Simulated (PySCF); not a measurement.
# C3N3Ni: ligand-field states

Aim: compute the ligand-field states of C3N3Ni.

Computed with PySCF 2.14.0 and routines of our own; the level stands in each step. Atoms count from 0.

## Step 1: The system as given

7 atoms, charge 0, states of the metal's open shell are computed; geometry from: model geometry, bond lengths from ionic radii.

## Step 2: Ligand-field states: state-averaged CASSCF

Job settings and geometry (Å):

```
{"job": {"kind": "lf", "basis": {"metal": "x2c-TZVPall", "ligand": "x2c-SVPall"}, "nevpt": true}, "charge": 0, "metal": "Ni", "open_shell": "d7"}
Ni     0.000000     0.000000     0.000000
C      1.780000     0.000000     0.000000
N      2.945000     0.000000     0.000000
C     -0.890000     1.541525     0.000000
N     -1.472500     2.550445     0.000000
C     -0.890000    -1.541525     0.000000
N     -1.472500    -2.550445     0.000000
```

Level: state-averaged CASSCF of the metal d shell, SC-NEVPT2 on the averaged canonical orbitals, state-interaction spin-orbit coupling.

Launch:

```console
OMP_NUM_THREADS=1 python lf_run.py task.json out
```

The driver reads the jobs from task.json and runs them one after another.

The log of the run:

```text
basis functions 132, electrons 67, active (7e, 5o)
stage 1: DIIS on the effective Fock matrix, level shift 0.30
cycle   1  E = -1784.4422058520  dE = -1.784e+03  max|g| = 4.068e+00
cycle   2  E = -1780.8154165641  dE =  3.627e+00  max|g| = 5.531e+00
cycle   3  E = -1769.9224059687  dE =  1.089e+01  max|g| = 5.471e+00
cycle   4  E = -1793.9943275493  dE = -2.407e+01  max|g| = 1.297e+00
cycle   5  E = -1794.8007866556  dE = -8.065e-01  max|g| = 5.658e-01
cycle   6  E = -1794.8265590709  dE = -2.577e-02  max|g| = 5.861e-01
cycle   7  E = -1795.1167737721  dE = -2.902e-01  max|g| = 2.799e-01
cycle   8  E = -1795.3490489551  dE = -2.323e-01  max|g| = 1.021e-01
cycle   9  E = -1795.4050620094  dE = -5.601e-02  max|g| = 1.240e-01
cycle  10  E = -1795.4123824942  dE = -7.320e-03  max|g| = 1.433e-01
cycle  11  E = -1795.3721002574  dE =  4.028e-02  max|g| = 1.898e-01
cycle  12  E = -1795.2068676579  dE =  1.652e-01  max|g| = 3.986e-01
cycle  13  E = -1795.1218358826  dE =  8.503e-02  max|g| = 5.011e-01
cycle  14  E = -1795.1111777666  dE =  1.066e-02  max|g| = 5.007e-01
cycle  15  E = -1795.1080283316  dE =  3.149e-03  max|g| = 4.920e-01
stage 2: quasi-Newton rotations from the point of smallest gradient
cycle  17  E = -1795.4306409615  dE = -8.159e-02  max|g| = 9.590e-02
cycle  18  E = -1795.5027453150  dE = -7.210e-02  max|g| = 8.125e-02
cycle  20  E = -1795.5561416370  dE = -5.340e-02  max|g| = 1.133e-01
cycle  21  E = -1795.6006989949  dE = -4.456e-02  max|g| = 6.635e-02
cycle  23  E = -1795.6248734700  dE = -2.417e-02  max|g| = 4.350e-02
cycle  24  E = -1795.6289587552  dE = -4.085e-03  max|g| = 3.913e-02
cycle  25  E = -1795.6322348466  dE = -3.276e-03  max|g| = 1.031e-02
cycle  26  E = -1795.6323123097  dE = -7.746e-05  max|g| = 3.995e-03
cycle  27  E = -1795.6323249924  dE = -1.268e-05  max|g| = 2.023e-03
cycle  28  E = -1795.6323300477  dE = -5.055e-06  max|g| = 1.172e-03
cycle  29  E = -1795.6323316479  dE = -1.600e-06  max|g| = 7.040e-04
cycle  30  E = -1795.6323320660  dE = -4.181e-07  max|g| = 3.283e-04
cycle  31  E = -1795.6323322348  dE = -1.689e-07  max|g| = 1.864e-04
cycle  32  E = -1795.6323323111  dE = -7.629e-08  max|g| = 3.820e-05
cycle  33  E = -1795.6323323152  dE = -4.046e-09  max|g| = 1.094e-05
cycle  34  E = -1795.6323323158  dE = -6.630e-10  max|g| = 3.957e-06
converged average energy = -1795.6323323158

 mult deg   label        CASSCF/cm-1   NEVPT2/cm-1
   4   1   4A2'                0.0           0.0
   4   2   4E''             3331.8        4205.3
   2   2   2E'             20798.7       12450.3
   2   2   2E'             16243.8       13495.2
   2   2   2E''            19708.4       15304.1
   2   1   2A1'            20813.3       17521.7
   2   2   2E''            22441.1       17877.2
   4   2   4E'             11018.2       18248.8
   2   1   2A1''           20294.0       18292.8
   2   1   2A2''           19118.5       18367.7
   2   1   2A2'            23722.8       19656.1
   4   1   4A1''           11092.9       19679.4
   4   1   4A2''           11722.9       19913.3
   2   2   2E''            24774.1       24983.4
   4   2   4E''            22356.3       25606.5
   2   2   2E'             33021.4       33011.1
   2   2   2E'             32074.1       37240.1
   2   1   2A1''           32100.6       38703.6
   2   1   2A1'            33581.8       38778.3
   2   1   2A2''           33205.0       39117.4
   2   2   2E''            34768.3       39802.0
   2   2   2E''            36892.3       40104.4
   2   2   2E'             33813.4       40110.5
   2   1   2A2'            37344.7       42014.7
   2   1   2A1''           43467.7       43931.3
   2   1   2A2''           45559.4       44891.9
   4   1   4A2'            38981.4       50445.3
   2   2   2E'             52137.9       54030.3
   2   2   2E''            57373.0       64926.9
   2   1   2A2'            57921.0       66290.4
   2   2   2E'             71234.8       71086.9
   2   2   2E''            79577.9       80496.4
   2   1   2A1'            85079.5       84406.3

spin-orbit levels / cm-1
      0.00  x2  4A2' 0.96 4E'' 0.04
    117.98  x2  4A2' 0.98
   4054.86  x2  4E'' 0.99
   4319.80  x2  4E'' 0.97
   4535.63  x2  4E'' 0.99
   4808.38  x2  4E'' 0.97
  12355.02  x2  2E' 0.99
  12919.20  x2  2E' 0.96
  13297.97  x2  2E' 0.88 2E'' 0.11
  13573.62  x2  2E' 0.96
  15208.70  x2  2E'' 1.00
  16148.19  x2  2E'' 0.88 2E' 0.10
  17327.30  x2  2A1' 0.75 2E'' 0.20
  17404.31  x2  4E' 0.73 2A1'' 0.12 2A2'' 0.11
  17427.36  x2  2E'' 0.90 4E' 0.09
  17822.27  x2  4E' 0.60 2A1'' 0.18 2A2'' 0.16
  18487.45  x2  4E' 0.41 2E'' 0.36 2A1' 0.14
  18659.94  x2  4E' 0.87 2E'' 0.09
  18812.15  x2  2A1'' 0.36 4E' 0.34 2A2'' 0.28
  19247.90  x2  4A1'' 0.54 4A2'' 0.43
  19302.95  x2  2A2'' 0.42 2A1'' 0.32 4E' 0.20
  19335.33  x2  4E' 0.52 2E'' 0.26 2A2' 0.20
  19857.92  x2  4A1'' 0.63 4A2'' 0.29 4E' 0.07
  20099.41  x2  2A2' 0.68 2E'' 0.17 2A1' 0.10
  20439.60  x2  4A2'' 0.65 4A1'' 0.30 4E' 0.05
  20917.94  x2  4A2'' 0.54 4A1'' 0.42 4E' 0.03
  24897.83  x2  2E'' 0.87 4E'' 0.12
  25161.49  x2  2E'' 0.73 4E'' 0.26
  25589.29  x2  4E'' 1.00
  25967.91  x2  4E'' 0.73 2E'' 0.27
```

It took 9.3 s on 1 thread of Arm Neoverse V2, shared host; peak memory 0.28 GiB.

Warnings kept with the result: strongly covalent, metal-shell active space is small for this complex.

In short:

```
             quantity     value
spin-orbit constant ζ  611 cm⁻¹
```

Powder susceptibility:

```csv
T (K),χT (cm³ K/mol),μ(eff)
2,1.612,3.59
5,1.652,3.63
10,1.719,3.71
20,1.852,3.85
30,1.981,3.98
50,2.195,4.19
75,2.357,4.34
100,2.442,4.42
150,2.517,4.49
200,2.549,4.51
250,2.569,4.53
300,2.584,4.55
```

Orbitals, density, ELF and potential are computed afterwards from the orbital file.

The spin density lies nearest to Ni0 85 %.

## Step 3: Ligand-field states: state-averaged CASSCF (pyramidal angle at 95°)

Job settings and geometry (Å):

```
{"job": {"kind": "lf", "basis": {"metal": "x2c-TZVPall", "ligand": "x2c-SVPall"}, "nevpt": true, "reuse": true}, "charge": 0, "metal": "Ni", "open_shell": "d7"}
Ni     0.000000     0.000000     0.000000
C      1.773227     0.000000    -0.155137
N      2.933793     0.000000    -0.256674
C     -0.886613     1.535659    -0.155137
N     -1.466897     2.540740    -0.256674
C     -0.886613    -1.535659    -0.155137
N     -1.466897    -2.540740    -0.256674
```

Level: state-averaged CASSCF of the metal d shell, SC-NEVPT2 on the averaged canonical orbitals, state-interaction spin-orbit coupling.

The log of the run:

```text
basis functions 132, electrons 67, active (7e, 5o)
start from the orbitals of the previous structure
stage 1: DIIS on the effective Fock matrix, level shift 0.30
cycle   1  E = -1791.7281643864  dE = -1.792e+03  max|g| = 2.745e+00
cycle   2  E = -1795.2238428244  dE = -3.496e+00  max|g| = 6.486e-01
cycle   3  E = -1795.3286066940  dE = -1.048e-01  max|g| = 2.148e-01
cycle   4  E = -1795.5361062987  dE = -2.075e-01  max|g| = 1.087e-01
cycle   5  E = -1795.6008117529  dE = -6.471e-02  max|g| = 1.311e-01
cycle   6  E = -1795.5945184407  dE =  6.293e-03  max|g| = 7.029e-02
cycle   7  E = -1795.5421790161  dE =  5.234e-02  max|g| = 1.289e-01
cycle   8  E = -1795.2313499862  dE =  3.108e-01  max|g| = 4.414e-01
cycle   9  E = -1794.9102181860  dE =  3.211e-01  max|g| = 7.120e-01
cycle  10  E = -1794.8013129610  dE =  1.089e-01  max|g| = 8.248e-01
cycle  11  E = -1794.7847900297  dE =  1.652e-02  max|g| = 8.199e-01
cycle  12  E = -1794.6971764737  dE =  8.761e-02  max|g| = 8.339e-01
cycle  13  E = -1794.5954645573  dE =  1.017e-01  max|g| = 8.466e-01
cycle  14  E = -1794.4686950396  dE =  1.268e-01  max|g| = 9.048e-01
cycle  15  E = -1794.3810288465  dE =  8.767e-02  max|g| = 9.555e-01
stage 2: quasi-Newton rotations from the point of smallest gradient
cycle  17  E = -1795.6189181867  dE = -2.440e-02  max|g| = 1.208e-01
cycle  19  E = -1795.6267370910  dE = -7.819e-03  max|g| = 4.158e-02
cycle  20  E = -1795.6301719253  dE = -3.435e-03  max|g| = 1.317e-02
cycle  21  E = -1795.6305564906  dE = -3.846e-04  max|g| = 1.384e-02
cycle  22  E = -1795.6307221399  dE = -1.656e-04  max|g| = 3.389e-03
cycle  23  E = -1795.6307461169  dE = -2.398e-05  max|g| = 1.388e-03
cycle  24  E = -1795.6307540610  dE = -7.944e-06  max|g| = 8.582e-04
cycle  25  E = -1795.6307560420  dE = -1.981e-06  max|g| = 2.630e-04
cycle  26  E = -1795.6307564018  dE = -3.598e-07  max|g| = 1.381e-04
cycle  27  E = -1795.6307564693  dE = -6.749e-08  max|g| = 5.354e-05
cycle  28  E = -1795.6307564810  dE = -1.176e-08  max|g| = 1.940e-05
cycle  29  E = -1795.6307564824  dE = -1.382e-09  max|g| = 6.142e-06
converged average energy = -1795.6307564824

 mult deg   label        CASSCF/cm-1   NEVPT2/cm-1
   4   1   4A2                 0.0           0.0
   4   2   4E               3406.3        4227.9
   2   2   2E              18260.0        9722.2
   2   2   2E              16298.1       13506.7
   2   2   2E              21038.5       15340.9
   2   1   2A1             19076.7       18085.5
   2   1   2A2             20163.9       18113.2
   2   1   2A1             21070.2       18207.7
   4   2   4E              11023.4       18381.6
   2   1   2A2             23606.8       19704.5
   4   1   4A1             11855.4       20192.0
   4   1   4A2             11695.9       20552.9
   2   2   2E              23774.2       21297.6
   2   2   2E              24512.9       23999.1
   4   2   4E              22526.3       25968.3
   2   2   2E              32982.7       33440.5
   2   2   2E              32430.7       37452.3
   2   1   2A1             32486.4       38270.1
   2   1   2A2             32692.9       39291.9
   2   1   2A1             34504.4       40117.1
   2   2   2E              33838.1       40307.2
   2   2   2E              35191.6       40414.1
   2   2   2E              37309.8       40521.6
   2   1   2A2             37462.7       42358.7
   2   1   2A2             43572.3       44212.9
   2   1   2A1             45546.2       44860.0
   4   1   4A2             38826.3       50327.3
   2   2   2E              52242.6       54438.3
   2   2   2E              57122.5       64643.4
   2   1   2A2             57806.5       66219.5
   2   2   2E              71148.4       71054.4
   2   2   2E              79628.5       80634.9
   2   1   2A1             84970.3       84361.8

spin-orbit levels / cm-1
      0.00  x2  4A2 0.96 4E 0.04
    109.58  x2  4A2 0.98
   4088.47  x2  4E 0.99
   4329.97  x2  4E 0.97
   4536.64  x2  4E 0.98
   4799.30  x2  4E 0.97
   9802.51  x2  2E 0.96
   9958.28  x2  2E 0.98
  13540.62  x2  2E 0.87 2E 0.09
  13568.93  x2  2E 0.96
  15597.47  x2  2E 0.89 2E 0.08
  15614.72  x2  2E 0.95
  17451.53  x2  4E 0.64 2A2 0.17 2A1 0.14
  17750.21  x2  4E 0.41 2A2 0.26 2A1 0.25
  18218.23  x2  2A1 0.83 2A2 0.09
  18649.35  x2  4E 0.95
  18749.11  x2  4E 0.56 2A2 0.23 2A1 0.17
  19059.40  x2  4E 0.93 2A1 0.04
  19144.17  x2  2A1 0.34 4E 0.33 2A2 0.29
  19808.31  x2  4A1 0.59 4A2 0.38
  19974.04  x2  2A2 0.86 2A1 0.08
  20381.81  x2  4A1 0.72 4A2 0.21 4E 0.04
  21025.02  x2  4A2 0.74 4A1 0.21 4E 0.03
  21191.87  x2  2E 0.82 4A2 0.09 4A1 0.04
  21502.73  x2  4A2 0.50 4A1 0.34 2E 0.14
  21996.21  x2  2E 0.91 2A1 0.03
  24161.14  x2  2E 0.94 4E 0.03
  24287.19  x2  2E 0.94
  25949.25  x2  4E 0.99
  26157.14  x2  4E 0.97
```

Run time: 6.8 s. Hardware: 1 thread of Arm Neoverse V2, shared host; peak memory 0.3 GiB.

Warnings kept with the result: strongly covalent, metal-shell active space is small for this complex.

Key values:

| quantity | value |
| --- | --- |
| spin-orbit constant ζ | 611 cm⁻¹ |

Powder susceptibility:

```csv
T (K),χT (cm³ K/mol),μ(eff)
2,1.600,3.58
20,1.854,3.85
100,2.435,4.41
300,2.563,4.53
```

## Step 4: Ligand-field states: state-averaged CASSCF (pyramidal angle at 100°)

Job settings and geometry (Å):

```
{"job": {"kind": "lf", "basis": {"metal": "x2c-TZVPall", "ligand": "x2c-SVPall"}, "nevpt": true, "reuse": true}, "charge": 0, "metal": "Ni", "open_shell": "d7"}
Ni     0.000000     0.000000     0.000000
C      1.752958     0.000000    -0.309094
N      2.900259     0.000000    -0.511394
C     -0.876479     1.518106    -0.309094
N     -1.450129     2.511698    -0.511394
C     -0.876479    -1.518106    -0.309094
N     -1.450129    -2.511698    -0.511394
```

With the program's defaults for keys left out, this is: state-averaged CASSCF of the metal d shell, SC-NEVPT2 on the averaged canonical orbitals, state-interaction spin-orbit coupling.

The log of the run:

```text
basis functions 132, electrons 67, active (7e, 5o)
start from the orbitals of the previous structure
stage 1: DIIS on the effective Fock matrix, level shift 0.30
cycle   1  E = -1791.7064883068  dE = -1.792e+03  max|g| = 2.788e+00
cycle   2  E = -1795.2206518289  dE = -3.514e+00  max|g| = 6.512e-01
cycle   3  E = -1795.2463602083  dE = -2.571e-02  max|g| = 2.307e-01
cycle   4  E = -1795.4358255890  dE = -1.895e-01  max|g| = 1.518e-01
cycle   5  E = -1795.5790355039  dE = -1.432e-01  max|g| = 1.650e-01
cycle   6  E = -1795.5807876922  dE = -1.752e-03  max|g| = 1.008e-01
cycle   7  E = -1795.5491978389  dE =  3.159e-02  max|g| = 1.471e-01
cycle   8  E = -1795.4825021240  dE =  6.670e-02  max|g| = 1.791e-01
cycle   9  E = -1795.2466169749  dE =  2.359e-01  max|g| = 3.917e-01
cycle  10  E = -1794.9744635446  dE =  2.722e-01  max|g| = 5.827e-01
cycle  11  E = -1794.7709870999  dE =  2.035e-01  max|g| = 7.061e-01
cycle  12  E = -1794.7035257525  dE =  6.746e-02  max|g| = 7.200e-01
cycle  13  E = -1794.6037560617  dE =  9.977e-02  max|g| = 7.432e-01
cycle  14  E = -1794.4761806182  dE =  1.276e-01  max|g| = 7.877e-01
cycle  15  E = -1794.3905271711  dE =  8.565e-02  max|g| = 8.284e-01
stage 2: quasi-Newton rotations from the point of smallest gradient
cycle  17  E = -1795.5906048506  dE = -9.817e-03  max|g| = 2.229e-01
cycle  18  E = -1795.6187316196  dE = -2.813e-02  max|g| = 8.925e-02
cycle  19  E = -1795.6251877613  dE = -6.456e-03  max|g| = 2.017e-02
cycle  20  E = -1795.6257230931  dE = -5.353e-04  max|g| = 1.167e-02
cycle  21  E = -1795.6259492245  dE = -2.261e-04  max|g| = 2.180e-03
cycle  22  E = -1795.6259632597  dE = -1.404e-05  max|g| = 8.129e-04
cycle  23  E = -1795.6259665099  dE = -3.250e-06  max|g| = 3.847e-04
cycle  24  E = -1795.6259672652  dE = -7.553e-07  max|g| = 1.809e-04
cycle  25  E = -1795.6259674763  dE = -2.112e-07  max|g| = 7.996e-05
cycle  26  E = -1795.6259675157  dE = -3.941e-08  max|g| = 4.551e-05
cycle  27  E = -1795.6259675271  dE = -1.136e-08  max|g| = 2.068e-05
cycle  28  E = -1795.6259675288  dE = -1.716e-09  max|g| = 6.993e-06
converged average energy = -1795.6259675288

 mult deg   label        CASSCF/cm-1   NEVPT2/cm-1
   4   1   4A2                 0.0           0.0
   4   2   4E               3520.7        4159.9
   2   2   2E              16060.1        6383.0
   2   2   2E              16571.6       11490.0
   2   2   2E              20909.0       15727.1
   2   1   2A1             18895.7       17429.4
   2   1   2A2             19753.0       17578.0
   4   2   4E              11016.4       18762.7
   2   1   2A2             23350.5       19683.5
   2   1   2A1             21721.0       19798.2
   4   1   4A1             12172.8       20900.2
   4   1   4A2             13326.4       22880.3
   2   2   2E              23750.9       23605.3
   2   2   2E              26128.3       25756.2
   4   2   4E              22943.9       26895.2
   2   2   2E              32741.5       33441.2
   2   1   2A1             31786.4       37959.1
   2   2   2E              33415.6       38849.7
   2   1   2A2             33827.4       40248.3
   2   2   2E              33949.0       40346.1
   2   2   2E              38338.8       41533.1
   2   1   2A1             35688.8       41669.5
   2   2   2E              36202.6       42315.7
   2   1   2A2             38079.2       43898.5
   2   1   2A1             45428.5       44656.9
   2   1   2A2             43785.4       44875.1
   4   1   4A2             38309.4       49901.4
   2   2   2E              52527.5       55649.8
   2   2   2E              56343.1       63759.5
   2   1   2A2             57423.3       65962.3
   2   2   2E              70898.5       70905.7
   2   2   2E              79703.2       80905.1
   2   1   2A1             84597.9       84162.0

spin-orbit levels / cm-1
      0.00  x2  4A2 0.96 4E 0.04
     93.25  x2  4A2 0.98
   4005.31  x2  4E 0.96 2E 0.04
   4215.97  x2  4E 0.94 2E 0.03
   4421.08  x2  4E 0.99
   4648.55  x2  4E 0.97
   6508.88  x2  2E 0.95 4E 0.03
   6701.33  x2  2E 0.95 4E 0.04
  11559.59  x2  2E 0.96
  11690.35  x2  2E 0.98
  15847.95  x2  2E 0.96
  15977.47  x2  2E 0.94 2A1 0.03
  17339.33  x2  2A1 0.64 4E 0.28 2A2 0.04
  17462.09  x2  2A2 0.72 4E 0.15 2A1 0.10
  18861.25  x2  4E 0.78 2A2 0.12 2A2 0.03
  18999.86  x2  4E 0.68 2A1 0.21 2A2 0.08
  19047.18  x2  4E 0.96
  19401.82  x2  4E 0.90 2A2 0.05
  19472.62  x2  2A2 0.47 2A1 0.36 4E 0.12
  20362.00  x2  2A1 0.55 2A2 0.40
  20881.09  x2  4A1 0.87 4A2 0.11
  21172.69  x2  4A1 0.94 4E 0.03
  23137.45  x2  4A2 0.85 2E 0.12
  23248.57  x2  4A2 0.76 2E 0.12 4A1 0.10
  23732.76  x2  2E 0.86 4A2 0.11
  23979.04  x2  2E 0.81 4A2 0.12 2E 0.05
  25805.91  x2  2E 0.91 2E 0.06
  26268.07  x2  2E 0.90 4E 0.09
  26884.06  x2  4E 0.96 2E 0.03
  27040.48  x2  4E 0.97
```

Wall time 6.7 s (1 thread of Arm Neoverse V2, shared host); peak memory 0.28 GiB.

Warnings kept with the result: strongly covalent, metal-shell active space is small for this complex.

Key values:

```
             quantity     value
spin-orbit constant ζ  610 cm⁻¹
```

Powder susceptibility:

| T (K) | χT (cm³ K/mol) | μ(eff) |
| --- | --- | --- |
| 2 | 1.579 | 3.55 |
| 20 | 1.870 | 3.87 |
| 100 | 2.424 | 4.40 |
| 300 | 2.527 | 4.50 |

(Continued in part 2 of 2.)
